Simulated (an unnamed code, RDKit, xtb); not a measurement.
# C3H12B2N2: which of the isomers drawn lies lowest?

A sample of isomers of C3H12B2N2 is drawn. Aim: find which of them has the lowest free energy at 298.15 K, then its properties. The sample is small against all isomers, and the most stable one of this formula need not be in it.

The funnel: GFN2-xTB relaxations, single points with a density functional, relaxations at PBE-D3(BJ)/def2-SVP, harmonic vibrations (at GFN2-xTB), and a last energy at a higher level. All values are calculated.

### Step 1. Drawing up candidates

Isomers were taken from a list of plausible structures; this is a sample, not all of them. That gives 14 candidates.

```
label                             SMILES     spin
 c168     [BH2-]1[NH2+][BH2-][NH+]1C1CC1  singlet
 c208              BN[B@H-]([NH3+])C1CC1  singlet
 c233      C=CC[BH-]1[NH2+][BH2-][NH2+]1  singlet
 c252    C=C(C)[BH-]1[NH2+][BH2-][NH2+]1  singlet
 c430                        BN(BN)C(C)C  singlet
 c457                        BNB(N)C(C)C  singlet
 c481                          BN(C)BNCC  singlet
 c530                          BN(BN)CCC  singlet
 c601  C=C[B@H-]1[NH2+][B@@H-](C)[NH2+]1  singlet
 c650    C=C[B@@H-]1[NH2+][BH2-][N@H+]1C  singlet
 c734                          BN(C)CCBN  singlet
 c889                          BCB(NC)NC  singlet
 c916                          CBNB(C)NC  singlet
 c932   [BH2-]1[NH2+][BH-](C2CC2)[NH2+]1  singlet
```

Candidates are built by distance geometry, with a force field where one applies, in up to four conformers (letters a to d).

**Question.** With final energies at CCSD(T)/def2-SVP + MP2/def2-TZVPP - MP2/def2-SVP, which structure will this search put lowest in free energy, and by what margin?

| quantity | value |
| --- | --- |
| lowest structure found | CBNB(C)NC, singlet |
| next finalist | BNB(N)C(C)C, singlet, 6.0 kcal/mol higher in G |
| share at equilibrium, among the finalists | 100.0 % |

The search ends on `CBNB(C)NC`. Among the finalists first place is clear (6.0 kcal/mol); structures outside the list aren't covered. HF/STO-3G, r2SCAN-D4/def2-SVP, PBE-D3(BJ)/def2-SVP, HF/def2-SVP and MP2/def2-SVP already put its bonding pattern lowest among the structures in one piece; GFN2-xTB favours the singlet BN(BN)C(C)C. 7 minima inside the window were never screened. Lowest found is not proven lowest: the search is finite, and each finalist counts with one conformer. Only 14 drawn patterns were tried, so whole families of isomers are missing, and the result ranks this sample alone. The lowest isomer need not be the one that is made and kept in a bottle, which depends on barriers.

One program was a development build of the unnamed code.
